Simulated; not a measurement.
# An Al vacancy in wurtzite AlN, 95 atoms, charge −3, part 2 of 4

unnamed code, PAW. The steps go on from the part before.

## (3) Single point with HSE06

Input file in.yaml:

```yaml
crystal:
  lattice:
    - [9.341448, 0.000000, 0.000000]
    - [0.000000, 10.786575, 0.000000]
    - [0.000000, 0.000000, 9.967057]
  atoms:
    - { symbol: Al, position: [0.168054, 0.084982, 0.251060] }
    - { symbol: Al, position: [0.167045, 0.084148, 0.747904] }
    - { symbol: Al, position: [0.000387, 0.335384, 0.251919] }
    - { symbol: Al, position: [0.000390, 0.334736, 0.746733] }
    - { symbol: Al, position: [0.500346, 0.083547, 0.249460] }
    - { symbol: Al, position: [0.500374, 0.084199, 0.747013] }
    - { symbol: Al, position: [0.336337, 0.334735, 0.251885] }
    - { symbol: Al, position: [0.335800, 0.334399, 0.745570] }
    - { symbol: Al, position: [0.167724, 0.582884, 0.249036] }
    - { symbol: Al, position: [0.168202, 0.582719, 0.747134] }
    - { symbol: Al, position: [0.000355, 0.833455, 0.249446] }
    - { symbol: Al, position: [0.000398, 0.832659, 0.749317] }
    - { symbol: Al, position: [0.832653, 0.084967, 0.251040] }
    - { symbol: Al, position: [0.833734, 0.084156, 0.747933] }
    - { symbol: Al, position: [0.664466, 0.334759, 0.251861] }
    - { symbol: Al, position: [0.664971, 0.334405, 0.745620] }
    - { symbol: Al, position: [0.500420, 0.581162, 0.251539] }
    - { symbol: Al, position: [0.500397, 0.581647, 0.745335] }
    - { symbol: Al, position: [0.333740, 0.831922, 0.250639] }
    - { symbol: Al, position: [0.333607, 0.833149, 0.747865] }
    - { symbol: Al, position: [0.833089, 0.582879, 0.249041] }
    - { symbol: Al, position: [0.832611, 0.582727, 0.747141] }
    - { symbol: Al, position: [0.666995, 0.831902, 0.250645] }
    - { symbol: Al, position: [0.667185, 0.833172, 0.747853] }
    - { symbol: Al, position: [0.000390, 0.169758, 0.497304] }
    - { symbol: Al, position: [0.000407, 0.167842, 0.999271] }
    - { symbol: Al, position: [0.334127, 0.170200, 0.496515] }
    - { symbol: Al, position: [0.333316, 0.166791, 0.998671] }
    - { symbol: Al, position: [0.172445, 0.415296, 0.496602] }
    - { symbol: Al, position: [0.167057, 0.416195, 0.998603] }
    - { symbol: Al, position: [0.000427, 0.665129, 0.498403] }
    - { symbol: Al, position: [0.000432, 0.665700, 0.998805] }
    - { symbol: Al, position: [0.666680, 0.170210, 0.496530] }
    - { symbol: Al, position: [0.667483, 0.166782, 0.998657] }
    - { symbol: Al, position: [0.500435, 0.416852, 0.985318] }
    - { symbol: Al, position: [0.337127, 0.665074, 0.496634] }
    - { symbol: Al, position: [0.333963, 0.667177, 0.998514] }
    - { symbol: Al, position: [0.165697, 0.916942, 0.499392] }
    - { symbol: Al, position: [0.166920, 0.917102, 0.999487] }
    - { symbol: Al, position: [0.828445, 0.415301, 0.496608] }
    - { symbol: Al, position: [0.833803, 0.416208, 0.998606] }
    - { symbol: Al, position: [0.663736, 0.665056, 0.496638] }
    - { symbol: Al, position: [0.666926, 0.667174, 0.998497] }
    - { symbol: Al, position: [0.500396, 0.915733, 0.497769] }
    - { symbol: Al, position: [0.500410, 0.916938, 0.998900] }
    - { symbol: Al, position: [0.835123, 0.916936, 0.499399] }
    - { symbol: Al, position: [0.833878, 0.917089, 0.999463] }
    - { symbol: N, position: [0.000378, 0.167660, 0.190456] }
    - { symbol: N, position: [0.000420, 0.167153, 0.689470] }
    - { symbol: N, position: [0.334359, 0.164753, 0.187710] }
    - { symbol: N, position: [0.333215, 0.165258, 0.689384] }
    - { symbol: N, position: [0.165857, 0.417990, 0.187576] }
    - { symbol: N, position: [0.166633, 0.417186, 0.689346] }
    - { symbol: N, position: [0.000425, 0.667314, 0.189374] }
    - { symbol: N, position: [0.000401, 0.666752, 0.689896] }
    - { symbol: N, position: [0.666401, 0.164775, 0.187711] }
    - { symbol: N, position: [0.667646, 0.165208, 0.689356] }
    - { symbol: N, position: [0.500388, 0.417000, 0.180994] }
    - { symbol: N, position: [0.500376, 0.416967, 0.720570] }
    - { symbol: N, position: [0.331601, 0.667370, 0.187459] }
    - { symbol: N, position: [0.332738, 0.668076, 0.689325] }
    - { symbol: N, position: [0.166853, 0.917221, 0.190094] }
    - { symbol: N, position: [0.166039, 0.916667, 0.690886] }
    - { symbol: N, position: [0.834861, 0.417982, 0.187575] }
    - { symbol: N, position: [0.834129, 0.417180, 0.689381] }
    - { symbol: N, position: [0.669233, 0.667341, 0.187438] }
    - { symbol: N, position: [0.668069, 0.668075, 0.689387] }
    - { symbol: N, position: [0.500395, 0.915603, 0.189869] }
    - { symbol: N, position: [0.500417, 0.916459, 0.689670] }
    - { symbol: N, position: [0.833891, 0.917219, 0.190091] }
    - { symbol: N, position: [0.834812, 0.916647, 0.690906] }
    - { symbol: N, position: [0.164964, 0.081040, 0.441068] }
    - { symbol: N, position: [0.165803, 0.082792, 0.939361] }
    - { symbol: N, position: [0.000411, 0.336555, 0.441646] }
    - { symbol: N, position: [0.000369, 0.333371, 0.938192] }
    - { symbol: N, position: [0.500461, 0.081495, 0.439779] }
    - { symbol: N, position: [0.500399, 0.082886, 0.938388] }
    - { symbol: N, position: [0.317827, 0.324443, 0.432146] }
    - { symbol: N, position: [0.328684, 0.330518, 0.939934] }
    - { symbol: N, position: [0.166666, 0.584424, 0.439467] }
    - { symbol: N, position: [0.166943, 0.583686, 0.938251] }
    - { symbol: N, position: [0.000440, 0.832113, 0.440260] }
    - { symbol: N, position: [0.000403, 0.832927, 0.940399] }
    - { symbol: N, position: [0.836030, 0.081026, 0.441038] }
    - { symbol: N, position: [0.834993, 0.082768, 0.939382] }
    - { symbol: N, position: [0.683094, 0.324423, 0.432135] }
    - { symbol: N, position: [0.672133, 0.330506, 0.939944] }
    - { symbol: N, position: [0.500423, 0.602414, 0.431648] }
    - { symbol: N, position: [0.500418, 0.589137, 0.939770] }
    - { symbol: N, position: [0.330711, 0.835961, 0.440853] }
    - { symbol: N, position: [0.333064, 0.834754, 0.939199] }
    - { symbol: N, position: [0.834211, 0.584453, 0.439486] }
    - { symbol: N, position: [0.833932, 0.583674, 0.938274] }
    - { symbol: N, position: [0.670173, 0.835927, 0.440873] }
    - { symbol: N, position: [0.667666, 0.834741, 0.939221] }
  symmetry: { detect: false }
kpoints:
  mp_grid: { grid: [1, 1, 1], shift: [0.25, 0.25, 0.25] }
hamiltonian:
  xc: hse06
total_charge: -3
scf:
  occupations: { method: fermi_dirac, width: 0.01 }
output:
  forces: true
  eigenvalues: true
  populations: true
  charged_corrections: { epsilon: 8.5 }
  eigenstates: { kpoints: [[0.25, 0.25, 0.25]], e_range: [-6.0, 6.0], localisation: true }
```

Run with:

```sh
dft run in.yaml --threads 4 --pin off --max-ram 42750MiB --runs-dir r --events-out ev --progress --plain --backend cuda --devices 0, --max-vram 37GiB
```

Standard output:

```text
Pseudopotentials: kind: paw
Functional definition: HSE06
  parameter a = 0.25
  parameter omega = 0.11/bohr
  exchange = pbe_x - a*pbe_x_sr(omega) + a*exact_x_sr(omega)
  correlation = pbe_c
Crystal: 95 atoms, lattice volume = 1004.303 Å³
Basis set: ecut = 420 eV, 19611 PW (Γ), exchange–correlation on 128×150×144 points (8 copies of the dense FFT grid, shifted against one another)
Bands: 287, of which v1, the nominal top of the filled ones, is band 192 counted from 1 (191 counted from 0)
Symmetry: 1 space group operations
k-points: 1
Non-local potential: Al, projectors of the file, l = 0: 2, l = 1: 2, l = 2: 1
Non-local potential: N, projectors of the file, l = 0: 2, l = 1: 2, l = 2: 1
PAW form: soft (Blöchl's): semilocal exchange-correlation on the pseudo side does not see the compensation charge
PAW frozen core: Al, regenerated for the run's functional, and the local potential with it (the file was generated under x = pbe(κ = 0.804, μ = 0.2195149727645171), c = pbe(β = 0.06672455060314922))
PAW frozen core: N, regenerated for the run's functional, and the local potential with it (the file was generated under x = pbe(κ = 0.804, μ = 0.2195149727645171), c = pbe(β = 0.06672455060314922))
PAW one-centre angular grid: Al, 110 points (default); XC on 64 Gauss nodes
PAW one-centre angular grid: N, 110 points (default); XC on 64 Gauss nodes
Initial density: superposition of atomic densities (neutral atoms scaled as one to the charged cell's electrons: chi_scale 0, normalization atom), corrected by the library's trained network
Initial wavefunctions: pseudopotential atomic-orbital guess
Functional: x = pbe(κ = 0.804, μ = 0.2195149727645171), c = pbe(β = 0.06672455060314922), warm-up for x = pbe(κ = 0.804, μ = 0.2195149727645171) + 0.25 (exact − pbe) at short range (hse, ω = 0.20786987370883472 Å⁻¹), c = pbe(β = 0.06672455060314922); HSE06 as pw.x's `hse` composes it (authors' and Libxc's form: `xc: wpbeh`)
SCF iter   1: F=—  HF=-43793.597047 eV  |F-HF|=—  |Δ(HF+E_count)|=         —  Δρ=1.06e-2  dr2=1.71e0  ethr=1.77e-3  ⟨swp⟩=19.0  Hψ=1749  notcnv=0
preconditioner: auto → none  [insulator: Δε(μ)=4.141 eV  Ē_g=13.045 eV  σ=0.010 eV  W_gap=1.00  n_scr=218 (ndim 8)  ℏωp=23.0 eV  f_vac=0.000  D(μ)=0.00/eV (n_scr^D=0)]
SCF iter   2: F=—  HF=-43793.148986 eV  |F-HF|=—  |Δ(HF+E_count)|=   4.48e-1  Δρ=3.20e-3  dr2=1.94e-1  ethr=4.45e-4  ⟨swp⟩=7.0  Hψ=682  notcnv=0  defer=1
iter 3 solved again at ethr=4.55e-6 eV; its pass at ethr=5.06e-5 eV (dr2=1.75e-2 eV) is discarded
SCF iter   3: F=—  HF=-43793.132314 eV  |F-HF|=—  |Δ(HF+E_count)|=   1.67e-2  Δρ=1.36e-3  dr2=1.77e-2  ethr=4.55e-6  ⟨swp⟩=6.0  Hψ=1622  notcnv=0  defer=21
SCF iter   4: F=—  HF=-43793.128890 eV  |F-HF|=—  |Δ(HF+E_count)|=   3.42e-3  Δρ=5.62e-4  dr2=4.25e-3  ethr=4.55e-6  ⟨swp⟩=12.0  Hψ=950  notcnv=0  defer=2
SCF iter   5: F=-43793.127424 eV  HF=-43793.127844 eV  |F-HF|=4.19e-4  |Δ(HF+E_count)|=   1.05e-3  Δρ=2.40e-4  dr2=5.31e-4  ethr=1.11e-6  ⟨swp⟩=7.0  Hψ=690  notcnv=0  defer=3
SCF 1 stopped early in 5 iterations: F = -43793.127424 eV  dr2 = 5.31e-4
Initial density: handed on by an earlier stage of this run
Initial wavefunctions: those handed on with the density
Functional: x = pbe(κ = 0.804, μ = 0.2195149727645171) + 0.25 (exact − pbe) at short range (hse, ω = 0.20786987370883472 Å⁻¹), c = pbe(β = 0.06672455060314922); HSE06 as pw.x's `hse` composes it (authors' and Libxc's form: `xc: wpbeh`)
Exchange kernel: α = 0.2500, screened, ω = 0.2079 Å⁻¹, Wigner–Seitz truncation, v(0) = 904.2111 eV·Å³, q-mesh 1×1×1, nearest image of the exchange supercell L = 9.34 Å, pair-density grid 45×54×48, without the augmentation charges, whose exchange is taken in its separable form (sized by the pseudopotential files, 64×75×72 at the most)
Frozen-core exchange: fock
SCF iter   1: F=—  HF=-43814.954611 eV  |F-HF|=—  |Δ(HF+E_count)|=         —  Δρ=6.38e-3  dr2=2.04e-1  ethr=1.38e-6  ⟨swp⟩=12.0  Hψ=1766  notcnv=0
preconditioner: auto → none  [insulator: Δε(μ)=4.927 eV  Ē_g=15.088 eV  σ=0.010 eV  W_gap=1.00  n_scr=218 (ndim 8)  ℏωp=23.0 eV  f_vac=0.000  D(μ)=0.00/eV (n_scr^D=0)]
SCF iter   2: F=—  HF=-43814.883097 eV  |F-HF|=—  |Δ(HF+E_count)|=   7.15e-2  Δρ=2.90e-3  dr2=5.69e-2  ethr=1.38e-6  ⟨swp⟩=6.0  Hψ=1069  notcnv=0
SCF iter   3: F=—  HF=-43814.875156 eV  |F-HF|=—  |Δ(HF+E_count)|=   7.94e-3  Δρ=1.49e-3  dr2=4.47e-2  ethr=1.38e-6  ⟨swp⟩=6.0  Hψ=1064  notcnv=0
SCF iter   4: F=—  HF=-43814.996666 eV  |F-HF|=—  |Δ(HF+E_count)|=   1.22e-1  Δρ=8.36e-4  dr2=8.70e-3  ethr=1.38e-6  ⟨swp⟩=7.0  Hψ=1218  notcnv=0
SCF iter   5: F=—  HF=-43814.994312 eV  |F-HF|=—  |Δ(HF+E_count)|=   2.35e-3  Δρ=1.86e-4  dr2=6.10e-4  ethr=1.38e-6  ⟨swp⟩=5.0  Hψ=543  notcnv=0
SCF iter   6: F=—  HF=-43814.996520 eV  |F-HF|=—  |Δ(HF+E_count)|=   2.21e-3  Δρ=2.26e-4  dr2=6.40e-4  ethr=9.84e-8  ⟨swp⟩=7.0  Hψ=985  notcnv=0
SCF iter   7: F=-43814.996348 eV  HF=-43814.996360 eV  |F-HF|=1.19e-5  |Δ(HF+E_count)|=   1.60e-4  Δρ=3.47e-5  dr2=2.38e-5  ethr=9.84e-8  ⟨swp⟩=4.0  Hψ=547  notcnv=0
SCF 2 stopped early in 7 iterations: F = -43814.996348 eV  dr2 = 2.38e-5
  Residual-converged pass: ⟨swp⟩=4.0  Hψ=814  notcnv=0  max |occ|·‖R‖ = 4.7e-6 eV (tolerance 6.7e-6 eV)  dr2=2.45e-5  dr2_onsite=4.59e-7  max |Δocc| = 0.0e0
[... from here the SCF cycle lines were not kept, up to the last twenty ...]
hybrid outer 1: dexx = +1.377e-1 eV, tail = 1.03e-4 eV
SCF iter   1: F=—  HF=-43814.995964 eV  |F-HF|=—  |Δ(HF+E_count)|=         —  Δρ=4.41e-5  dr2=2.01e-5  ethr=1.35e-7  ⟨swp⟩=11.0  Hψ=872  notcnv=0
preconditioner: auto → none  [insulator: Δε(μ)=4.866 eV  Ē_g=15.098 eV  σ=0.010 eV  W_gap=1.00  n_scr=218 (ndim 8)  ℏωp=23.0 eV  f_vac=0.000  D(μ)=0.00/eV (n_scr^D=0)]
SCF iter   2: F=—  HF=-43814.995959 eV  |F-HF|=—  |Δ(HF+E_count)|=   5.41e-6  Δρ=1.06e-5  dr2=9.02e-7  ethr=5.04e-9  ⟨swp⟩=3.0  Hψ=623  notcnv=0
SCF iter   3: F=—  HF=-43814.995960 eV  |F-HF|=—  |Δ(HF+E_count)|=   1.16e-6  Δρ=6.45e-6  dr2=4.81e-7  ethr=1.97e-10  ⟨swp⟩=8.0  Hψ=878  notcnv=0  defer=3
SCF iter   4: F=-43814.995960 eV  HF=-43814.995960 eV  |F-HF|=1.47e-8  |Δ(HF+E_count)|=   1.00e-7  Δρ=1.45e-6  dr2=2.16e-8  ethr=1.21e-10  ⟨swp⟩=6.0  Hψ=551  notcnv=0
SCF 3 converged in 4 iterations: F = -43814.995960 eV  dr2 = 2.16e-8
  Residual-converged pass: ⟨swp⟩=3.0  Hψ=665  notcnv=0  max |occ|·‖R‖ = 1.9e-6 eV (tolerance 3.1e-6 eV)  dr2=2.33e-8  dr2_onsite=2.59e-9  max |Δocc| = 0.0e0
hybrid outer 2: dexx = +1.174e-6 eV, tail = 5.35e-8 eV, Δε = 2.44e-3 eV (about 6.65e-5 eV left of the loop's levels), ΔF = 3.28e-3 eV/Å (tail 3.37e-4)
NSCF: frozen V_eff on 1 k-points
hybrid SCF converged: 2 outer / 11 inner (+5 warm-up), last move |dexx| = 1.17e-6 eV, tail = 5.35e-8 eV
Stability not checked: this state was not tested for a lower state beside it, because the functional holds exact exchange (a hybrid, or Hartree-Fock), whose exchange loop this test does not read (fock_operator; see scf.lower_state_search)
Free energy (F): -43814.995960 eV
Harris-Foulkes:  -43814.995960 eV  (|F-HF|=1.47e-8)
Internal energy: -43814.995960 eV  (E = F + TS)
E sigma→0 (E₀):  -43814.995960 eV
Fermi energy:    9.896974 eV
--- Per-component energies (eV) ---
  E_band       = 123.962287
  E_kinetic    = 7694.369415
  E_local      = -10958.730716  (includes V_loc(G=0)·N_el)
  E_nonlocal   = 2602.693690
  E_hartree    = 3823.530566
  E_xc         = -3953.870516
  E_vxc        = -4176.643616  (∫ρ·V_xc dr)
  E_exx        = -861.618057  (= α·E_x^exact, valence–valence)
  E_paw        = -28181.864501  (= ΣΔE_a)
  E_vpaw       = -961.548844  (= ΣTr[D̂ρ^β])
  E_aug_tail   = 0.004637  (compensation charges beyond the density's cutoff)
  E_ewald      = -13976.339552
  E_core_change = -3.170899  (= ΣΔE_core)
  E_smearing   = -0.000000  (= −TS)
  E_closure    = -0.000027  (closes the sum)
  E_deformation_potential = -50.694661  (in the stress; not in F)
  Σ components = -43814.995960   (vs F -43814.995960, Δ=0.00e0)
--- Forces (eV/Å), atoms counted from 1 ---
  atom   1  Al     0.00534833     0.00125876     0.01426421
  atom   2  Al     0.01395102     0.01053162     0.00120706
  atom   3  Al    -0.00381161     0.02276146     0.01637558
  atom   4  Al    -0.00117908     0.00478850    -0.01230667
  atom   5  Al     0.00816810     0.01020974     0.00975972
  atom   6  Al     0.00627938     0.01130675    -0.00129413
  atom   7  Al    -0.01863765    -0.00638171     0.10003000
  atom   8  Al     0.07665504     0.04552057     0.00598028
  atom   9  Al     0.00664654    -0.00923081     0.00920320
  atom  10  Al     0.01101137    -0.01829923    -0.00831781
  atom  11  Al     0.00390867     0.00127422     0.00941488
  atom  12  Al     0.00371971    -0.00749106     0.00165010
  atom  13  Al     0.00292278     0.00499453     0.01576300
  atom  14  Al    -0.00401542     0.00543995    -0.00151699
  atom  15  Al     0.01302746    -0.01164606     0.10743560
  atom  16  Al    -0.07678549     0.04036313    -0.00287895
  atom  17  Al    -0.00238843     0.00367178     0.10313881
  atom  18  Al    -0.00049062    -0.10147943     0.02024201
  atom  19  Al     0.00011104    -0.00388718     0.01512533
  atom  20  Al     0.00631137    -0.01496872     0.00246903
  atom  21  Al    -0.00462530    -0.00890907     0.00875597
  atom  22  Al    -0.01057807    -0.02024415    -0.00639790
  atom  23  Al     0.00517432    -0.00422513     0.01561330
  atom  24  Al    -0.00416347    -0.01946435     0.00639155
  atom  25  Al     0.01037527    -0.00349279    -0.00725672
  atom  26  Al    -0.00101333     0.00704411     0.00417689
  atom  27  Al     0.00142172     0.10104758    -0.03000137
  atom  28  Al     0.00033564     0.01719441     0.01456992
  atom  29  Al     0.05181203    -0.07157324    -0.03991251
  atom  30  Al     0.00942156    -0.01436436     0.01481302
  atom  31  Al     0.00310270    -0.01628437    -0.00539875
  atom  32  Al     0.00195741    -0.00565379    -0.00008048
  atom  33  Al     0.01813560     0.09778917    -0.03488159
  atom  34  Al     0.00270925     0.01648355     0.02022595
  atom  35  Al    -0.00509610    -0.00904665    -0.01480057
  atom  36  Al     0.09002164    -0.03842814    -0.03221730
  atom  37  Al     0.01345820    -0.01263132     0.02064705
  atom  38  Al     0.03839929     0.00581303    -0.01324358
  atom  39  Al     0.00155234     0.00911410     0.01085886
  atom  40  Al    -0.05351331    -0.07363196    -0.03752713
  atom  41  Al    -0.01700715    -0.01785791     0.01518559
  atom  42  Al    -0.08944704    -0.03817801    -0.02648429
  atom  43  Al    -0.01922414    -0.01557949     0.02117309
  atom  44  Al     0.00862658     0.02242860    -0.00203151
  atom  45  Al    -0.00376654     0.00743892     0.00874020
  atom  46  Al    -0.02645152     0.00577471    -0.01342495
  atom  47  Al    -0.00299480     0.00672090     0.01445223
  atom  48  N     -0.00061125    -0.01842221    -0.01824527
  atom  49  N     -0.00437713    -0.00164431     0.01203546
  atom  50  N     -0.00195623    -0.03194502    -0.02580009
  atom  51  N     -0.01176266    -0.01734656     0.01100317
  atom  52  N     -0.00917986     0.01798952    -0.02187897
  atom  53  N     -0.01362311     0.01878925     0.02103552
  atom  54  N     -0.00351384     0.00993372    -0.00817555
  atom  55  N      0.00143878     0.02334496     0.00237087
  atom  56  N     -0.00310571    -0.03573488    -0.02680088
  atom  57  N     -0.00198708    -0.00753568     0.01750750
  atom  58  N      0.00184005     0.01128473     0.04959720
  atom  59  N      0.00227362    -0.00178419     0.12407846
  atom  60  N     -0.01943373     0.02039658    -0.02870496
  atom  61  N     -0.01117846     0.01955798     0.00786579
  atom  62  N     -0.01038958    -0.00747005    -0.02286686
  atom  63  N     -0.00920365    -0.00184780    -0.00660805
  atom  64  N      0.02233742     0.02057673    -0.02064992
  atom  65  N      0.02013740     0.02174785     0.01779403
  atom  66  N      0.01942945     0.02500480    -0.02717126
  atom  67  N      0.01214718     0.02093334    -0.00132940
  atom  68  N     -0.00262189    -0.00821047    -0.01045038
  atom  69  N     -0.00378912    -0.01165121    -0.00578795
  atom  70  N      0.01032048    -0.01059390    -0.02498198
  atom  71  N      0.00203480     0.00486803    -0.00830310
  atom  72  N     -0.03960210    -0.02410272    -0.02948082
  atom  73  N      0.00503103    -0.01307560    -0.00173095
  atom  74  N     -0.00130060    -0.04650943    -0.03566909
  atom  75  N      0.00685073    -0.00423945     0.00931533
  atom  76  N     -0.00978323    -0.01542857    -0.02701765
  atom  77  N     -0.00168523    -0.01139346     0.00754772
  atom  78  N     -0.15110386    -0.08448145    -0.05054420
  atom  79  N      0.00262990     0.00756773     0.01900372
  atom  80  N     -0.01773630     0.01861006    -0.02112358
  atom  81  N     -0.01303178     0.00808978     0.01438947
  atom  82  N     -0.00607268     0.00670183    -0.00802761
  atom  83  N     -0.00191394     0.00723902    -0.01158729
  atom  84  N      0.00885627    -0.02450606    -0.02640947
  atom  85  N     -0.00612731    -0.00921296    -0.00482009
  atom  86  N      0.14688318    -0.08265347    -0.05520831
  atom  87  N     -0.00078742     0.01105904     0.01807505
  atom  88  N      0.00054301     0.17279613    -0.04858797
  atom  89  N      0.00245050     0.00786226     0.01506966
  atom  90  N     -0.01201480     0.03013309    -0.02572762
  atom  91  N      0.00167395     0.00111340    -0.00593320
  atom  92  N      0.01518638     0.01841720    -0.02368833
  atom  93  N      0.00933270     0.01133485     0.00881599
  atom  94  N     -0.00280248     0.03438575    -0.02800370
  atom  95  N      0.00993162     0.00409474    -0.01221701
  max |Σ_I F_I| component: 3.37e-4 eV/Å
--- Charged-cell corrections in eV (Makov–Payne, q = -3.000 e, ε = 8.500) ---
  F (periodic)     = -43814.995960  (uncorrected; the corrections below are reported, never added to it)
  E_corr1          = +2.148417  (monopole, q²α_M/2εL)
  F Makov-Payne    = -43812.847543  (F + E_corr1; no measured alignment; for a localised charge, not one spread in a band: unchecked)
--- Band table (eV) ---
  k-point 0: bands = [... 180 lower levels ..., "5.4926", "5.5591", "5.6089", "5.6463", "5.7135", "5.7395", "5.8189", "5.9117", "6.3674", "7.2005", "7.2546", "7.4634", "12.3305", "12.5338", "12.6356", "12.6897", "12.7231", "12.8156", "12.9516", "13.0387", "13.0824", "13.2878", "13.3378", "13.3666", ... 83 higher levels ...]
--- Löwdin populations: 95 sites ---
  site symbol       q [e]
     0     Al      1.8842
     1     Al      1.8836
[... 4 atoms left out ...]
     6     Al      1.8940
     7     Al      1.8750
[... 6 atoms left out ...]
    14     Al      1.8938
    15     Al      1.8754
    16     Al      1.8914
[... 41 atoms left out ...]
    58      N      6.1133
[... 18 atoms left out ...]
    77      N      6.1071
[... 7 atoms left out ...]
    85      N      6.1072
[... 1 atom left out ...]
    87      N      6.1080
[... 7 atoms left out ...]
  spilling = 0.009154 (of n_electrons = 384.000000)
```

It took 35 s on 1 × NVIDIA H100 80GB HBM3 with 4 threads of AMD EPYC 7R13, shared host; peak host memory 2.9 GiB.

Top filled level 7.463 eV, lowest empty level 12.331 eV: 4.87 eV apart at the single k point (¼, ¼, ¼).

Frontier states and how far they spread:

| level (eV) | spin | filling | atoms sharing it | main element | its share | largest atom |
| --- | --- | --- | --- | --- | --- | --- |
| -0.26 | both | 2.00 | 6.6 | N | 0.87 | N78 (0.23) |
| -0.21 | both | 2.00 | 3.9 | N | 0.88 | N88 (0.45) |
| 0.00 | both | 2.00 | 4.8 | N | 0.88 | N86 (0.32) |
| 4.87 | both | 0.00 | 87.9 | N | 0.58 | – |
| 5.07 | both | 0.00 | 81.3 | Al | 0.58 | – |
| 5.17 | both | 0.00 | 72.8 | Al | 0.57 | – |
| 5.23 | both | 0.00 | 69.1 | Al | 0.57 | – |
| 5.26 | both | 0.00 | 74.2 | Al | 0.58 | – |

The largest force by HSE06 is 0.18 eV/Å, on N78: the geometry is not this level's minimum.

(Continued in part 3 of 4.)
